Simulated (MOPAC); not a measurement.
# C3H5B− (SMILES B[C-]1[CH]C1): PM6-D3H4X (COSMO chloroform), part 2 of 2

MOPAC 23.2.5. The steps go on from the part before.

## (3) The distorted shape, same level

File input.mop:

```
PM6-D3H4X PULAY DISP DOUBLET ITRY=80 EPS=4.71 CHARGE=-1 ++
GRADIENTS SYMMETRY PL 1SCF DAMP=1.0 RHF THREADS=1 AUX(PRECISION=6)


B     -1.029086     1.252474     0.374753
C     -0.003707     0.254577    -0.089336
C      1.123707    -0.114686    -0.776183
C      0.355953    -1.230894    -0.076512
H     -0.908227     2.428471     0.116072
H     -1.973881     0.926312     1.019343
H      2.191561     0.102684    -0.746552
H     -0.263646    -1.954141    -0.665486
H      0.616428    -1.659323     0.889130
```

Started as:

```sh
mopac input.mop
```

input.out:

```text
MOPAC v23.2.5
PM6-D3H4X CALCULATION RESULTS

 *  PM6-D3H4   - CORRECT DISPERSION AND HYDROGEN BOND TERMS USING THE D3H4 METHOD
 *  DOUBLET    - SPIN STATE DEFINED AS A DOUBLET
 *  RHF        - RESTRICTED HARTREE-FOCK CALCULATION
 *  SYMMETRY   - SYMMETRY CONDITIONS TO BE IMPOSED
 *
 *
 *
 *                 CHARGE ON SYSTEM = -1
 *
 *
 *
 *  EPS=4.71   - USE COSMO IMPLICIT SOLVATION MODEL
 *  PULAY      - PULAY'S METHOD TO BE USED IN SCF
 *  1SCF       - DO 1 SCF AND THEN STOP
 *  THREADS=1  - MULTI-THREADING NOT USED
 *  ITRY=      - DO A MAXIMUM OF    80 ITERATIONS FOR SCF
 *  DAMP=      - DAMP SCF OSCILLATIONS USING DAMP=  1.00
 *  AUX        - OUTPUT AUXILIARY INFORMATION
 *  GRADIENTS  - ALL GRADIENTS TO BE PRINTED
 *  DISP       - PRINT DISPERSION AND HYDROGEN BOND ENERGIES
 *  PL         - MONITOR CONVERGENCE IN DENSITY MATRIX

                    PARAMETER DEPENDENCE DATA

        REFERENCE ATOM      FUNCTION NO.    DEPENDENT ATOM(S)

             DESCRIPTIONS OF THE FUNCTIONS USED

PM6-D3H4X PULAY DISP DOUBLET ITRY=80 EPS=4.71 CHARGE=-1 GRADIENTS SYMMETRY PL 1SCF DAMP=1.0 RHF THREADS=1 AUX(PRECISION=6)

   ATOM   CHEMICAL          X               Y               Z
  NUMBER   SYMBOL      (ANGSTROMS)     (ANGSTROMS)     (ANGSTROMS)

     1       B         -1.02908600  *   1.25247400  *   0.37475300  *
     2       C         -0.00370700  *   0.25457700  *  -0.08933600  *
     3       C          1.12370700  *  -0.11468600  *  -0.77618300  *
     4       C          0.35595300  *  -1.23089400  *  -0.07651200  *
     5       H         -0.90822700  *   2.42847100  *   0.11607200  *
     6       H         -1.97388100  *   0.92631200  *   1.01934300  *
     7       H          2.19156100  *   0.10268400  *  -0.74655200  *
     8       H         -0.26364600  *  -1.95414100  *  -0.66548600  *
     9       H          0.61642800  *  -1.65932300  *   0.88913000  *

          CARTESIAN COORDINATES

    NO.       ATOM           X           Y           Z

     1         B         -1.0291      1.2525      0.3748
     2         C         -0.0037      0.2546     -0.0893
     3         C          1.1237     -0.1147     -0.7762
     4         C          0.3560     -1.2309     -0.0765
     5         H         -0.9082      2.4285      0.1161
     6         H         -1.9739      0.9263      1.0193
     7         H          2.1916      0.1027     -0.7466
     8         H         -0.2636     -1.9541     -0.6655
     9         H          0.6164     -1.6593      0.8891

           Empirical Formula: C3 H5 B  =     9 atoms

      MOLECULAR POINT GROUP   :   C1

 DOUBLET STATE CALCULATION

      THERE ARE   10 DOUBLY FILLED LEVELS

      RHF CALCULATION, NO. OF DOUBLY OCCUPIED LEVELS = 10

                       NO. OF SINGLY OCCUPIED LEVELS =    1
 ITERATION   1 PLS= 0.100E+01 0.000E+00 ENERGY     3515.569017 DELTAE 3415.5690171
 ITERATION   2 PLS= 0.742E+00 0.000E+00 ENERGY      113.936437 DELTAE-3401.6325797
 ITERATION   3 PLS= 0.534E-01 0.000E+00 ENERGY      106.128400 DELTAE   -7.8080375
 ITERATION   4 PLS= 0.359E-01 0.000E+00 ENERGY       93.692477 DELTAE  -12.4359230
 ITERATION   5 PLS= 0.626E-03 0.000E+00 ENERGY      100.059574 DELTAE    6.3670969
 ITERATION   6 PLS= 0.126E-03 0.000E+00 ENERGY       99.842484 DELTAE   -0.2170898
 ITERATION   7 PLS= 0.255E-04 0.000E+00 ENERGY       99.777504 DELTAE   -0.0649800
 ITERATION   8 PLS= 0.135E-05 0.000E+00 ENERGY       99.775143 DELTAE   -0.0023608
 ITERATION   9 PLS= 0.787E-07 0.000E+00 ENERGY       99.775048 DELTAE   -0.0000951
 ITERATION  10 PLS= 0.102E-07 0.000E+00 ENERGY       99.775030 DELTAE   -0.0000178
 ITERATION  11 PLS= 0.102E-08 0.000E+00 ENERGY       99.775029 DELTAE   -0.0000017
                           AFTER MECI, ENERGY      61.2040241
 ITERATION   1 PLS= 0.476E-10 0.000E+00 ENERGY       52.988358 DELTAE  -47.0116416
 ITERATION   2 PLS= 0.264E-01 0.000E+00 ENERGY       52.416394 DELTAE   -0.5719645
 ITERATION   3 PLS= 0.114E-03 0.000E+00 ENERGY       52.291343 DELTAE   -0.1250505
 ITERATION   4 PLS= 0.339E-04 0.000E+00 ENERGY       52.236347 DELTAE   -0.0549960
 ITERATION   5 PLS= 0.225E-05 0.000E+00 ENERGY       52.232170 DELTAE   -0.0041772
 ITERATION   6 PLS= 0.237E-06 0.000E+00 ENERGY       52.231647 DELTAE   -0.0005232
 ITERATION   7 PLS= 0.138E-07 0.000E+00 ENERGY       52.231619 DELTAE   -0.0000277
 ITERATION   8 PLS= 0.798E-09 0.000E+00 ENERGY       52.231618 DELTAE   -0.0000015
                           AFTER MECI, ENERGY      13.8493625

 -------------------------------------------------------------------------------
 PM6-D3H4X PULAY DISP DOUBLET ITRY=80 EPS=4.71 CHARGE=-1 GRADIENTS SYMMETRY PL 1SCF DAMP=1.0 RHF THREADS=1 AUX(PRECISION=6)

     1SCF WAS SPECIFIED, SO BFGS WAS NOT USED
     SCF FIELD WAS ACHIEVED

                              PM6-D3H4X CALCULATION

          FINAL HEAT OF FORMATION =         13.84936 KCAL/MOL =      57.94573 KJ/MOL

          TOTAL ENERGY            =     -11305.72508 KCAL/MOL = ELECTRONIC ENERGY + CORE-CORE REPULSION + SOLVATION ENERGY
          ENERGY OF ATOMS         =      11317.86277 KCAL/MOL
                              SUM =         12.13770 KCAL/MOL
          DISPERSION ENERGY       =         -0.48673 KCAL/MOL
          H - H CORRECTION ENERGY =          2.19839 KCAL/MOL
                              SUM =         13.84936 KCAL/MOL = FINAL HEAT OF FORMATION

          VAN DER WAALS AREA      =        105.95 SQUARE ANGSTROMS

          TOTAL ENERGY            =       -490.26264 EV
          ELECTRONIC ENERGY       =       -829.15842 EV
          CORE-CORE REPULSION     =        338.89578 EV

          DIELECTRIC ENERGY       =       -756.47101 EV
          COSMO AREA              =        105.95 SQUARE ANGSTROMS
          COSMO VOLUME            =         88.73 CUBIC ANGSTROMS

          GRADIENT NORM           =         84.64820          =       28.21607 PER ATOM
          IONIZATION POTENTIAL    =          5.771728 EV          STATE:   1 DOUBLET A
          HOMO (SOMO) LUMO (EV)   =       -8.050 ( -2.443)  3.015
          NO. OF FILLED LEVELS    =         10
          AND NO. OF OPEN LEVELS  =          1
          MOLECULAR WEIGHT        =         51.8825         POINT GROUP:  C1

          MOLECULAR DIMENSIONS (Angstroms)

            Atom       Atom       Distance
            H     7    H     6     4.59866
            H     5    H     8     4.17712
            H     5    H     9     1.72706

          SCF CALCULATIONS        =          2

          WALL-CLOCK TIME         =      0.016 SECONDS
          COMPUTATION TIME        =      0.014 SECONDS

          LARGEST ATOMIC GRADIENTS

          Atom     Label                     Cartesian Gradients           Cartesian Coordinates       |Gradient|
                                           X          Y          Z        X          Y          Z

             3       C                  -6.448     -1.660    -57.225    1.12371   -0.11469   -0.77618     57.611
             7       H                  28.139      3.000     19.541    2.19156    0.10268   -0.74655     34.389
             4       C                  25.437     -4.379     10.637    0.35595   -1.23089   -0.07651     27.917
             1       B                 -22.186      7.722     12.084   -1.02909    1.25247    0.37475     26.417
             8       H                 -12.053    -14.870     -3.279   -0.26365   -1.95414   -0.66549     19.420
             5       H                  -3.204     17.923     -0.041   -0.90823    2.42847    0.11607     18.207
             2       C                   5.583    -10.498     13.133   -0.00371    0.25458   -0.08934     17.716
             9       H                  -9.553     -2.005      2.675    0.61643   -1.65932    0.88913     10.121
             6       H                  -5.714      4.766      2.476   -1.97388    0.92631    1.01934      7.842

       FINAL  POINT  AND  DERIVATIVES

   PARAMETER     ATOM    TYPE            VALUE        GRADIENT
      1          1  B    CARTESIAN X    -1.029086    -22.185916  KCAL/ANGSTROM
      2          1  B    CARTESIAN Y     1.252474      7.722343  KCAL/ANGSTROM
      3          1  B    CARTESIAN Z     0.374753     12.083567  KCAL/ANGSTROM
      4          2  C    CARTESIAN X    -0.003707      5.582721  KCAL/ANGSTROM
      5          2  C    CARTESIAN Y     0.254577    -10.498398  KCAL/ANGSTROM
      6          2  C    CARTESIAN Z    -0.089336     13.132640  KCAL/ANGSTROM
      7          3  C    CARTESIAN X     1.123707     -6.448054  KCAL/ANGSTROM
      8          3  C    CARTESIAN Y    -0.114686     -1.659794  KCAL/ANGSTROM
      9          3  C    CARTESIAN Z    -0.776183    -57.225006  KCAL/ANGSTROM
     10          4  C    CARTESIAN X     0.355953     25.437157  KCAL/ANGSTROM
     11          4  C    CARTESIAN Y    -1.230894     -4.378889  KCAL/ANGSTROM
     12          4  C    CARTESIAN Z    -0.076512     10.637279  KCAL/ANGSTROM
     13          5  H    CARTESIAN X    -0.908227     -3.204313  KCAL/ANGSTROM
     14          5  H    CARTESIAN Y     2.428471     17.922551  KCAL/ANGSTROM
     15          5  H    CARTESIAN Z     0.116072     -0.041425  KCAL/ANGSTROM
     16          6  H    CARTESIAN X    -1.973881     -5.713755  KCAL/ANGSTROM
     17          6  H    CARTESIAN Y     0.926312      4.766284  KCAL/ANGSTROM
     18          6  H    CARTESIAN Z     1.019343      2.475932  KCAL/ANGSTROM
     19          7  H    CARTESIAN X     2.191561     28.138601  KCAL/ANGSTROM
     20          7  H    CARTESIAN Y     0.102684      3.000500  KCAL/ANGSTROM
     21          7  H    CARTESIAN Z    -0.746552     19.541051  KCAL/ANGSTROM
     22          8  H    CARTESIAN X    -0.263646    -12.053226  KCAL/ANGSTROM
     23          8  H    CARTESIAN Y    -1.954141    -14.869584  KCAL/ANGSTROM
     24          8  H    CARTESIAN Z    -0.665486     -3.279242  KCAL/ANGSTROM
     25          9  H    CARTESIAN X     0.616428     -9.553207  KCAL/ANGSTROM
     26          9  H    CARTESIAN Y    -1.659323     -2.004957  KCAL/ANGSTROM
     27          9  H    CARTESIAN Z     0.889130      2.675234  KCAL/ANGSTROM

   ATOM   CHEMICAL          X               Y               Z
  NUMBER   SYMBOL      (ANGSTROMS)     (ANGSTROMS)     (ANGSTROMS)

     1       B         -1.02908600  *   1.25247400  *   0.37475300  *
     2       C         -0.00370700  *   0.25457700  *  -0.08933600  *
     3       C          1.12370700  *  -0.11468600  *  -0.77618300  *
     4       C          0.35595300  *  -1.23089400  *  -0.07651200  *
     5       H         -0.90822700  *   2.42847100  *   0.11607200  *
     6       H         -1.97388100  *   0.92631200  *   1.01934300  *
     7       H          2.19156100  *   0.10268400  *  -0.74655200  *
     8       H         -0.26364600  *  -1.95414100  *  -0.66548600  *
     9       H          0.61642800  *  -1.65932300  *   0.88913000  *

                             CARTESIAN COORDINATES

   1    B       -1.029086000     1.252474000     0.374753000
   2    C       -0.003707000     0.254577000    -0.089336000
   3    C        1.123707000    -0.114686000    -0.776183000
   4    C        0.355953000    -1.230894000    -0.076512000
   5    H       -0.908227000     2.428471000     0.116072000
   6    H       -1.973881000     0.926312000     1.019343000
   7    H        2.191561000     0.102684000    -0.746552000
   8    H       -0.263646000    -1.954141000    -0.665486000
   9    H        0.616428000    -1.659323000     0.889130000

           Empirical Formula: C3 H5 B  =     9 atoms

      MOLECULAR POINT GROUP   :   C1

                  EIGENVALUES
 -27.25529 -19.13720 -17.97391 -15.10411 -13.27098 -12.21425 -11.25030  -9.68526
  -8.86779  -8.04999  -2.44290   3.01543   4.47239   4.65595   5.99078   6.53778
   7.15040   7.20889   7.54982   7.69772   7.84359

              NET ATOMIC CHARGES AND DIPOLE CONTRIBUTIONS

  ATOM NO.   TYPE          CHARGE      No. of ELECS.   s-Pop       p-Pop
    1          B          -0.964955        3.9650     1.18702     2.77793
    2          C           0.140955        3.8590     1.11426     2.74479
    3          C          -0.431854        4.4319     1.16047     3.27138
    4          C          -0.458606        4.4586     1.08263     3.37598
    5          H           0.134408        0.8656     0.86559
    6          H           0.135809        0.8642     0.86419
    7          H           0.167668        0.8323     0.83233
    8          H           0.142523        0.8575     0.85748
    9          H           0.134052        0.8659     0.86595
 DIPOLE           X         Y         Z       TOTAL
 POINT-CHG.     2.339    -2.809    -0.379     3.675
 HYBRID         0.325    -0.525     0.368     0.719
 SUM            2.664    -3.335    -0.011     4.268

          ATOMIC ORBITAL ELECTRON POPULATIONS

     Atom    s        px        py        pz
    1  B   1.18702   0.92234   0.98872   0.86688
    2  C   1.11426   0.97039   0.89716   0.87724
    3  C   1.16047   1.04929   1.02430   1.19779
    4  C   1.08263   1.22100   1.01819   1.13679
    5  H   0.86559
    6  H   0.86419
    7  H   0.83233
    8  H   0.85748
    9  H   0.86595

 *                    *
 * JOB ENDED NORMALLY *
 *                    *

 TOTAL JOB TIME:             0.02 SECONDS

 == MOPAC DONE ==
```

Wall time 0.04 s (1 thread of Intel Xeon 6975P-C (Granite Rapids), shared host).

## (4) What came out

This closing draws on all 2 parts.

Level: PM6-D3H4X (COSMO chloroform).

| quantity | value |
| --- | --- |
| first shape: total energy | -18.01984 Eh |
| first shape: dispersion energy | -2.06 kJ/mol |
| first shape: heat of formation at this unrelaxed shape | 12.0 kcal/mol |
| first shape: largest force on an atom | 2.291 eV/Å |
| distorted shape: total energy | -18.01682 Eh |
| distorted shape: dispersion energy | -2.04 kJ/mol |
| distorted shape: heat of formation at this unrelaxed shape | 13.8 kcal/mol |
| distorted shape: largest force on an atom | 2.498 eV/Å |
| energy change with the atoms displaced | 0.082 eV |

In words: With the atoms displaced the energy rises by 0.08 eV (7.9 kJ/mol). The first shape isn't relaxed at this level, so the change isn't measured from a minimum. The largest force (first shape) is 2.29 eV/Å: the shape isn't a stationary point for this species at this level.
